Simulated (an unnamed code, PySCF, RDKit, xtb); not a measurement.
# Isomers of SiN2H4BrCl, a sample narrowed down, part 2 of 2

Which of a sample of isomers of SiN2H4BrCl is the most stable in the gas at 298.15 K, and what are its properties? The sample is small against all isomers, and the most stable one of this formula need not be in it. One structure proposed beforehand is put among the starts (marked given), to see whether the search confirms or beats it.

xtb, the unnamed code and PySCF; isolated molecules.

**10. c345 at MP2/def2-TZVPP**

Input file input.yaml:

```yaml
crystal:
  periodic: [false, false, false]
  atoms:
    - {symbol: Br, position_ang: [2.416886, -0.651599, -0.351133]}
    - {symbol: Cl, position_ang: [-0.611477, -1.382886, -1.797252]}
    - {symbol: "N", position_ang: [-0.352743, 1.252901, -0.395732]}
    - {symbol: "N", position_ang: [-0.199242, -0.893429, 1.353690]}
    - {symbol: Si, position_ang: [0.208332, -0.342545, -0.203252]}
    - {symbol: H, position_ang: [-0.074053, 1.963235, 0.272146]}
    - {symbol: H, position_ang: [-0.490617, 1.631646, -1.325377]}
    - {symbol: H, position_ang: [-1.164845, -0.851484, 1.661185]}
    - {symbol: H, position_ang: [0.309794, -1.661896, 1.773792]}
basis:
  gaussian:
    orbitals: def2-TZVPP
correlation:
  method: mp2
  frozen_orbitals: {Cl: 5, H: 0, "N": 1, Si: 5, Br: 9}
```

Command:

```console
$ dft run input.yaml --threads 2 --pin off --max-ram 4350MiB --events-out events.jsonl --progress --plain --runs-dir runs
```

The log of the run (excerpt; [...] marks lines left out):

```text
Warning: RAYON_NUM_THREADS=2 ignored (pool sized by the plan → 2); use --threads N
Functional definition: HF
  name "HF"
[...]
1515 factors; integrals over basis functions are off by at most 1.0e-3 eV
[...]
mean field -93398.74887508 eV, -3432.3407132136 hartree, gradient 3.8e-6 eV, S^2 0.000000; 0 other end points of the search recorded, 0 dependent functions left out
21 core orbitals not correlated: weight in the atoms' cores, before any rotation towards them, 1.000 or more for the frozen orbitals, at most 0.000 for the correlated occupied ones
reference -93398.74887508 eV, -3432.3407132136 hartree; 21, 21 occupied and 208, 208 virtual orbitals, 1515 factors
second order -27.43186430 eV of doubles, -0.00000000 eV of singles
Total energy: -93426.18073939 eV, -3433.3488156327 hartree
```

Wall time 16 s (2 threads of Intel Xeon at 2.50GHz (Skylake/Cascade Lake), shared host); peak memory 0.68 GiB.

**11. c120b at CCSD(T)/def2-SVP**

Input file input.yaml:

```yaml
crystal:
  periodic: [false, false, false]
  atoms:
    - {symbol: Br, position_ang: [-1.286496, 2.055547, 1.988098]}
    - {symbol: Cl, position_ang: [-0.804253, 2.467274, -1.476998]}
    - {symbol: N, position_ang: [-2.522317, -0.618691, -1.447032]}
    - {symbol: N, position_ang: [-2.189887, -0.027016, -0.224275]}
    - {symbol: Si, position_ang: [-2.072850, 1.669540, -0.042305]}
    - {symbol: H, position_ang: [-3.505658, -0.466668, -1.663934]}
    - {symbol: H, position_ang: [-1.956151, -0.241237, -2.207416]}
    - {symbol: H, position_ang: [-1.734203, -0.661973, 0.423034]}
    - {symbol: H, position_ang: [-3.363627, 2.371290, -0.232287]}
basis:
  gaussian: {orbitals: def2-SVP}
correlation: {method: ccsd_t, frozen_orbitals: {Cl: 5, H: 0, "N": 1, Si: 5, Br: 9}}
```

Command:

```console
$ dft run input.yaml --threads 2 --pin off --max-ram 4350MiB --events-out events.jsonl --progress --plain --runs-dir runs
```

The log of the run (excerpt; [...] marks lines left out):

```text
Warning: RAYON_NUM_THREADS=2 ignored (pool sized by the plan → 2); use --threads N
[... 2 set-up lines as earlier in the session ...]
[...]
1126 factors; integrals over basis functions are off by at most 1.2e-3 eV
[...]
mean field -93376.61900880 eV, -3431.5274556277 hartree, gradient 1.1e-6 eV, S^2 0.000000; 0 other end points of the search recorded, 0 dependent functions left out
21 core orbitals not correlated: weight in the atoms' cores, before any rotation towards them, 1.000 or more for the frozen orbitals, at most 0.000 for the correlated occupied ones
reference -93376.61900880 eV, -3431.5274556277 hartree; 21, 21 occupied and 74, 74 virtual orbitals, 1126 factors
second order -21.58660201 eV of doubles, -0.00000000 eV of singles
cycle   1  -22.13429499 eV  change   -5.5e-1 eV  update   8.8e-2
[...]
cycle   9  -22.67683013 eV  change   -2.0e-5 eV  update   1.8e-5
perturbative correction -0.56026084 eV, -0.0205892062 hartree
Total energy: -93399.85609977 eV, -3432.3814029701 hartree
```

Wall time 26 s (2 threads of Intel Xeon at 2.50GHz (Skylake/Cascade Lake), shared host); peak memory 0.57 GiB.

**12. Putting it together**

Energies in kcal/mol from c345; G adds the thermal terms to the CCSD(T)/def2-SVP + MP2/def2-TZVPP - MP2/def2-SVP energy. The columns left of the relaxed level are at the tight-binding geometries.

```
label          SMILES     spin  GFN2-xTB  HF/STO-3G  r2SCAN-D4/def2-SVP  PBE0-D3(BJ)/def2-SVP  HF/def2-SVP  MP2/def2-SVP  CCSD(T)/def2-SVP + MP2/def2-TZVPP - MP2/def2-SVP     G  share at equilibrium     T1
 c345  N[Si](N)(Cl)Br  singlet       0.0        0.0                 0.0                   0.0          0.0           0.0                                               0.0   0.0               100.0 %  0.008
c120b  NN[Si@H](Cl)Br  singlet      30.5       42.0                57.4                  54.0         57.2          57.5                                              60.5  60.0               < 0.1 %  0.008
```

Lowest found: c345, `N[Si](N)(Cl)Br`, a singlet of point group C1. Bond lengths: Br1–Si5 2.235 Å, Cl2–Si5 2.072 Å, N3–Si5 1.702 Å, N4–Si5 1.701 Å, N3–H6 1.014 Å, N3–H7 1.013 Å, N4–H8 1.014 Å, N4–H9 1.013 Å. Some angles: Br1–Si5–Cl2 105.7°, Br1–Si5–N3 116.6°, Br1–Si5–N4 104.6°, Cl2–Si5–N3 104.7°, Cl2–Si5–N4 116.5°, N3–Si5–N4 109.2°, Si5–N3–H6 119.4°, Si5–N3–H7 119.9°, Si5–N4–H8 119.5°, Si5–N4–H9 120.3°.

```xyz
9

Br    2.4169   -0.6516   -0.3511
Cl   -0.6115   -1.3829   -1.7973
N    -0.3527    1.2529   -0.3957
N    -0.1992   -0.8934    1.3537
Si    0.2083   -0.3425   -0.2033
H    -0.0741    1.9632    0.2721
H    -0.4906    1.6316   -1.3254
H    -1.1648   -0.8515    1.6612
H     0.3098   -1.6619    1.7738
```

**13. Density, orbitals and dipole (PBE0/def2-TZVPD)**

Input file input.yaml:

```yaml
crystal:
  periodic: [false, false, false]
  atoms:
    - {symbol: Br, position_ang: [2.416886, -0.651599, -0.351133]}
    - {symbol: Cl, position_ang: [-0.611477, -1.382886, -1.797252]}
    - {symbol: N, position_ang: [-0.352743, 1.252901, -0.395732]}
    - {symbol: N, position_ang: [-0.199242, -0.893429, 1.353690]}
    - {symbol: Si, position_ang: [0.208332, -0.342545, -0.203252]}
    - {symbol: H, position_ang: [-0.074053, 1.963235, 0.272146]}
    - {symbol: H, position_ang: [-0.490617, 1.631646, -1.325377]}
    - {symbol: H, position_ang: [-1.164845, -0.851484, 1.661185]}
    - {symbol: H, position_ang: [0.309794, -1.661896, 1.773792]}
basis:
  gaussian: {orbitals: def2-TZVPD}
hamiltonian: {xc: {name: PBE0}}
output: {forces: true, orbitals: {seedname: orbitals}}
```

Command:

```console
$ dft run input.yaml --threads 2 --pin off --max-ram 4350MiB --events-out events.jsonl --progress --plain --runs-dir runs
```

The log of the run (excerpt; [...] marks lines left out):

```text
Warning: RAYON_NUM_THREADS=2 ignored (pool sized by the plan → 2); use --threads N
[... 2 set-up lines as earlier in the session ...]
[...]
1638 factors; their error is unknown
[...]
mean field -93479.88348411 eV, -3435.3223551002 hartree, gradient 5.3e-5 eV, S^2 0.000000; 0 other end points of the search recorded, 0 dependent functions left out
[...]
reference -93479.88353272 eV, -3435.3223568865 hartree; 42, 42 occupied and 214, 214 virtual orbitals, 1638 factors
[...]
Atom 4 at     0.208332    -0.342545    -0.203252 Å, force    -0.130457     0.025181     0.023997 eV/Å
Atom 5 at    -0.074053     1.963235     0.272146 Å, force    -0.068441    -0.179619    -0.187133 eV/Å
Atom 6 at    -0.490617     1.631646    -1.325377 Å, force     0.045186    -0.097607     0.255912 eV/Å
Atom 7 at    -1.164845    -0.851484     1.661185 Å, force     0.256798    -0.028268    -0.070049 eV/Å
Atom 8 at     0.309794    -1.661896     1.773792 Å, force    -0.149343     0.209258    -0.118213 eV/Å
Dipole moment:    -0.251618     0.261562     0.332609 e Å
```

Wall time 26 s (2 threads of Intel Xeon at 2.50GHz (Skylake/Cascade Lake), shared host); peak memory 0.97 GiB.

**14. Frequencies after a tight-binding relaxation (GFN2-xTB)**

Input file start.xyz:

```xyz
9
c345
Br     2.416886    -0.651599    -0.351133
Cl    -0.611477    -1.382886    -1.797252
N     -0.352743     1.252901    -0.395732
N     -0.199242    -0.893429     1.353690
Si     0.208332    -0.342545    -0.203252
H     -0.074053     1.963235     0.272146
H     -0.490617     1.631646    -1.325377
H     -1.164845    -0.851484     1.661185
H      0.309794    -1.661896     1.773792
```

Command:

```console
$ xtb start.xyz --gfn 2 --ohess tight
```

The log of the run (excerpt; [...] marks lines left out):

```text
[...]
         ::                     SUMMARY                     ::
         :::::::::::::::::::::::::::::::::::::::::::::::::::::
         :: total energy             -18.366629617322 Eh    ::
         :: gradient norm              0.000226283178 Eh/a0 ::
         :: HOMO-LUMO gap              6.769195750047 eV    ::
         ::.................................................::
         :: SCC energy               -18.494593274372 Eh    ::
         :: -> isotropic ES            0.050075902157 Eh    ::
         :: -> anisotropic ES         -0.002803665904 Eh    ::
         :: -> anisotropic XC         -0.016097713310 Eh    ::
         :: -> dispersion             -0.007546653207 Eh    ::
         :: repulsion energy           0.127963657050 Eh    ::
         :: add. restraining           0.000000000000 Eh    ::
         :: total charge               0.000000000000 e     ::
         :::::::::::::::::::::::::::::::::::::::::::::::::::::
[...]
          | TOTAL ENERGY              -18.366629617604 Eh   |
          | TOTAL ENTHALPY            -18.303640350069 Eh   |
          | TOTAL FREE ENERGY         -18.346736539842 Eh   |
          | GRADIENT NORM               0.000225981035 Eh/α |
[...]
```

**15. Electronic excitations (TD-CAM-B3LYP/def2-SVPD)**

An in-house driver calls PySCF's response routines at TD-CAM-B3LYP/def2-SVPD; it has no typed input.

The log of the run:

```text
coarse grid: 40192 points
cycle   1  E = -3435.3521433486  dE = -5.767e-01  |g| = 5.377e-01  |ddm| = 3.942e+00
cycle   2  E = -3435.3608039115  dE = -8.661e-03  |g| = 5.277e-01  |ddm| = 1.651e+00
cycle   3  E = -3435.4219027117  dE = -6.110e-02  |g| = 5.116e-02  |ddm| = 7.206e-01
cycle   4  E = -3435.4224674111  dE = -5.647e-04  |g| = 1.879e-02  |ddm| = 1.101e-01
cycle   5  E = -3435.4225550758  dE = -8.766e-05  |g| = 5.785e-03  |ddm| = 3.331e-02
cycle   6  E = -3435.4225639713  dE = -8.896e-06  |g| = 1.077e-03  |ddm| = 1.371e-02
final grid: 80224 points
cycle   7  E = -3435.4225293719  dE = -1.690e-07  |g| = 1.005e-03  |ddm| = 3.349e-03
cycle   8  E = -3435.4225293461  dE =  2.585e-08  |g| = 1.098e-03  |ddm| = 2.783e-03
cycle   9  E = -3435.4225296314  dE = -2.853e-07  |g| = 7.595e-05  |ddm| = 1.299e-03
cycle  10  E = -3435.4225296330  dE = -1.621e-09  |g| = 2.285e-05  |ddm| = 1.712e-04
cycle  11  E = -3435.4225296332  dE = -2.201e-10  |g| = 9.149e-06  |ddm| = 8.500e-05
converged SCF energy = -3435.4225296332

Static polarisability (au): isotropic 75.544, principal 68.454 74.593 83.585

Singlet excitations
state   eV       nm        f      main configurations
  1   6.8800    180.2   0.01411   H->L 0.79
  2   7.0580    175.7   0.03829   H-1->L 0.76
  3   7.2830    170.2   0.07337   H-2->L 0.36, H->L+1 0.32, H-1->L+1 0.09
  4   7.3220    169.3   0.02366   H-1->L+1 0.27, H->L+1 0.25, H-3->L 0.21
  5   7.7615    159.7   0.05643   H-2->L 0.31, H-1->L+1 0.18, H-2->L+1 0.11
  6   7.9573    155.8   0.03945   H-3->L 0.35, H->L+3 0.13, H-1->L+1 0.13
  7   8.0421    154.2   0.01259   H-2->L+1 0.39, H-1->L 0.09
  8   8.2081    151.1   0.06407   H->L+2 0.31, H-3->L+1 0.22

Triplet excitations (Tamm-Dancoff, eV): 6.4942 6.6392 6.8164
```

The roots found:

```
excited state  energy (eV)  strength
            1        6.880    0.0141
            2        7.058    0.0383
            3        7.283    0.0734
            4        7.322    0.0237
            5        7.761    0.0564
            6        7.957    0.0394
            7        8.042    0.0126
            8        8.208    0.0641
```

**16. NMR shieldings (GIAO PBE0/pcSseg-1)**

An in-house driver calls PySCF's response routines at GIAO PBE0/pcSseg-1; it has no typed input.

The log of the run:

```text
coarse grid: 40192 points
cycle   1  E = -3434.8481139980  dE = -7.089e-01  |g| = 8.629e-01  |ddm| = 2.902e+00
cycle   2  E = -3434.8174232542  dE =  3.069e-02  |g| = 7.565e-01  |ddm| = 9.552e-01
cycle   3  E = -3434.9147834847  dE = -9.736e-02  |g| = 1.952e-01  |ddm| = 6.819e-01
cycle   4  E = -3434.9225928111  dE = -7.809e-03  |g| = 3.364e-02  |ddm| = 1.642e-01
cycle   5  E = -3434.9227818746  dE = -1.891e-04  |g| = 9.644e-03  |ddm| = 3.797e-02
cycle   6  E = -3434.9228041120  dE = -2.224e-05  |g| = 1.586e-03  |ddm| = 1.123e-02
cycle   7  E = -3434.9228046621  dE = -5.500e-07  |g| = 4.840e-04  |ddm| = 2.056e-03
final grid: 80224 points
cycle   8  E = -3434.9227913486  dE = -1.152e-09  |g| = 5.993e-04  |ddm| = 1.455e-03
cycle   9  E = -3434.9227913170  dE =  3.159e-08  |g| = 7.488e-04  |ddm| = 1.435e-03
cycle  10  E = -3434.9227914219  dE = -1.049e-07  |g| = 5.060e-05  |ddm| = 7.405e-04
cycle  11  E = -3434.9227914225  dE = -5.657e-10  |g| = 1.016e-05  |ddm| = 5.454e-05
converged SCF energy = -3434.9227914225

GIAO shielding tensors (ppm)
atom      isotropic    diamagn.    paramagn.     s11        s22        s33       span
  0 Br    2438.190    3125.930    -687.739   2175.032   2241.380   2898.159    723.127
  1 Cl     821.565    1148.271    -326.706    710.290    742.446   1011.959    301.669
  2 N      217.534     318.437    -100.903    189.455    209.609    253.539     64.083
  3 N      217.224     317.948    -100.723    186.024    208.173    257.476     71.453
  4 Si     358.488     876.418    -517.930    333.333    345.995    396.135     62.803
  5 H       30.052      30.248      -0.196     23.186     25.793     41.177     17.991
  6 H       29.959      29.935       0.024     23.082     26.873     39.921     16.839
  7 H       30.036      29.986       0.049     22.933     25.330     41.844     18.911
  8 H       29.942      29.458       0.484     22.618     27.716     39.493     16.875
```

Isotropic shieldings, averaged over atoms that the bond graph makes equivalent (absolute, not shifts; non-relativistic, which misses 10 ppm and more beside bromine and heavier atoms):

```
         atoms  shielding (ppm)
           Br1           2438.2
           Cl2            821.6
        N3, N4            217.4
           Si5            358.5
H6, H7, H8, H9            30.00
```

**17. The cation at the same geometry (PBE0/def2-TZVPD)**

Input file input.yaml:

```yaml
basis:
  gaussian: {orbitals: def2-TZVPD}
crystal:
  periodic: [false, false, false]
  atoms:
    - {symbol: Br, position_ang: [2.416886, -0.651599, -0.351133]}
    - {symbol: Cl, position_ang: [-0.611477, -1.382886, -1.797252]}
    - {symbol: "N", position_ang: [-0.352743, 1.252901, -0.395732]}
    - {symbol: "N", position_ang: [-0.199242, -0.893429, 1.353690]}
    - {symbol: Si, position_ang: [0.208332, -0.342545, -0.203252]}
    - {symbol: H, position_ang: [-0.074053, 1.963235, 0.272146]}
    - {symbol: H, position_ang: [-0.490617, 1.631646, -1.325377]}
    - {symbol: H, position_ang: [-1.164845, -0.851484, 1.661185]}
    - {symbol: H, position_ang: [0.309794, -1.661896, 1.773792]}
total_charge: 1
magnetization: {spin_polarized: true, initial_magnetization: 1}
hamiltonian: {xc: pbe0}
```

Command:

```console
$ dft run input.yaml --threads 2 --pin off --max-ram 4350MiB --events-out events.jsonl --progress --plain --runs-dir runs
```

The log of the run (excerpt; [...] marks lines left out):

```text
Warning: RAYON_NUM_THREADS=2 ignored (pool sized by the plan → 2); use --threads N
[... 2 set-up lines as earlier in the session ...]
[...]
1638 factors; their error is unknown
[...]
mean field -93470.06808616 eV, -3434.9616458787 hartree, gradient 2.7e-5 eV, S^2 0.759316; 6 other end points of the search recorded, 0 dependent functions left out
reference -93470.06812874 eV, -3434.9616474435 hartree; 42, 41 occupied and 214, 215 virtual orbitals, 1638 factors
Total energy: -93470.06812874 eV, -3434.9616474435 hartree
```

Wall time 95 s (2 threads of Intel Xeon at 2.50GHz (Skylake/Cascade Lake), shared host); peak memory 1.3 GiB.

Difference from the parent: 9.82 eV.

**18. The anion at the same geometry (PBE0/def2-TZVPD)**

Edit input.yaml of step 17 so:

```diff
@@ -7,3 +7,3 @@
     - {symbol: Cl, position_ang: [-0.611477, -1.382886, -1.797252]}
-    - {symbol: "N", position_ang: [-0.352743, 1.252901, -0.395732]}
+    - {symbol: N, position_ang: [-0.352743, 1.252901, -0.395732]}
     - {symbol: "N", position_ang: [-0.199242, -0.893429, 1.353690]}
@@ -14,4 +14,5 @@
     - {symbol: H, position_ang: [0.309794, -1.661896, 1.773792]}
-total_charge: 1
+total_charge: -1
 magnetization: {spin_polarized: true, initial_magnetization: 1}
-hamiltonian: {xc: pbe0}
+hamiltonian: {xc: {name: PBE0}}
+scf: {lower_state_search: "off"}
```

Command:

```console
$ dft run input.yaml --threads 2 --pin off --max-ram 4350MiB --events-out events.jsonl --progress --plain --runs-dir runs
```

The log of the run (excerpt; [...] marks lines left out):

```text
Warning: RAYON_NUM_THREADS=2 ignored (pool sized by the plan → 2); use --threads N
[... 2 set-up lines as earlier in the session ...]
[...]
1638 factors; their error is unknown
[...]
mean field -93479.23192192 eV, -3435.2984106315 hartree, gradient 4.1e-6 eV, S^2 0.750304; 0 other end points of the search recorded, 0 dependent functions left out
reference -93479.23195575 eV, -3435.2984118745 hartree; 43, 42 occupied and 213, 214 virtual orbitals, 1638 factors
Total energy: -93479.23195575 eV, -3435.2984118745 hartree
Checks for a lower state left out: stability, starts, cluster_reference, orbital_swaps, neighbouring_geometries, increment
```

Run time: 31 s. Hardware: 2 threads of Intel Xeon at 2.50GHz (Skylake/Cascade Lake), shared host; peak memory 1.1 GiB.

Parent less the species with the added electron: -0.65 eV. The extra electron isn't bound at this geometry, so the number measures the basis, not the molecule.

**19. The triplet at the same geometry (PBE0/def2-TZVPD)**

Input file input.yaml:

```yaml
crystal:
  periodic: [false, false, false]
  atoms:
    - {symbol: Br, position_ang: [2.416886, -0.651599, -0.351133]}
    - {symbol: Cl, position_ang: [-0.611477, -1.382886, -1.797252]}
    - {symbol: "N", position_ang: [-0.352743, 1.252901, -0.395732]}
    - {symbol: "N", position_ang: [-0.199242, -0.893429, 1.353690]}
    - {symbol: Si, position_ang: [0.208332, -0.342545, -0.203252]}
    - {symbol: H, position_ang: [-0.074053, 1.963235, 0.272146]}
    - {symbol: H, position_ang: [-0.490617, 1.631646, -1.325377]}
    - {symbol: H, position_ang: [-1.164845, -0.851484, 1.661185]}
    - {symbol: H, position_ang: [0.309794, -1.661896, 1.773792]}
basis:
  gaussian:
    orbitals: def2-TZVPD
magnetization:
  spin_polarized: true
  initial_magnetization: 2
total_charge: 0
hamiltonian:
  xc: pbe0
```

Command:

```console
$ dft run input.yaml --threads 2 --pin off --max-ram 4350MiB --events-out events.jsonl --progress --plain --runs-dir runs
```

The log of the run (excerpt; [...] marks lines left out):

```text
Warning: RAYON_NUM_THREADS=2 ignored (pool sized by the plan → 2); use --threads N
[... 2 set-up lines as earlier in the session ...]
[...]
1638 factors; their error is unknown
[...]
mean field -93473.58645065 eV, -3435.0909433890 hartree, gradient 9.0e-6 eV, S^2 2.007992; 8 other end points of the search recorded, 0 dependent functions left out
reference -93473.58649653 eV, -3435.0909450749 hartree; 43, 41 occupied and 213, 215 virtual orbitals, 1638 factors
Total energy: -93473.58649653 eV, -3435.0909450749 hartree
```

Run time: 2.5 min. Hardware: 2 threads of Intel Xeon at 2.50GHz (Skylake/Cascade Lake), shared host; peak memory 1.3 GiB.

It lies 6.30 eV above the singlet.

**20. Summary of results**

What follows sums up all 2 parts.

| quantity | value |
| --- | --- |
| lowest structure found | N[Si](N)(Cl)Br, singlet, C1 |
| next finalist | NN[Si@H](Cl)Br, singlet, 60.0 kcal/mol higher in G |
| share at equilibrium, among the finalists | 100.0 % |
| funnel | 16 starts, 10 minima at GFN2-xTB, 7 screening runs, 3 relaxed, 2 ranked |
| harmonic wavenumbers, lowest and highest (PBE0-D3(BJ)/def2-SVP) | 136 and 3724 cm⁻¹ |
| rotational constants, same geometry | 0.08464, 0.04202, 0.03616 cm⁻¹ |
| dipole moment (PBE0/def2-TZVPD) | 2.36 D |
| HOMO energy (PBE0/def2-TZVPD) | -7.94 eV |
| LUMO energy (PBE0/def2-TZVPD) | -0.29 eV |
| HOMO–LUMO gap (PBE0/def2-TZVPD) | 7.65 eV |
| lowest excitation (TD-CAM-B3LYP/def2-SVPD) | 6.88 eV (f = 0.014) |
| strongest of the states computed, same level | 7.28 eV (f = 0.073) |
| lowest triplet excitation, same level, Tamm-Dancoff | 6.49 eV |
| vertical ionisation energy | 9.82 eV |
| vertical electron affinity | -0.65 eV (unbound: the value depends on the basis) |
| vertical triplet less singlet | +6.30 eV |

**Reading.** The lowest structure found is `N[Si](N)(Cl)Br`. Among the finalists first place is clear (60.0 kcal/mol); structures outside the list aren't covered. GFN2-xTB, HF/STO-3G, r2SCAN-D4/def2-SVP, PBE0-D3(BJ)/def2-SVP, HF/def2-SVP and MP2/def2-SVP already put its bonding pattern lowest among the structures in one piece. One minimum inside the window was never screened. The search is not exhaustive (a finite list of starts, one conformer a finalist), so a lower isomer can't be ruled out. Only 2 drawn patterns were tried, so whole families of isomers are missing, and the result ranks this sample alone. The lowest isomer need not be the one that is made and kept in a bottle, which depends on barriers.
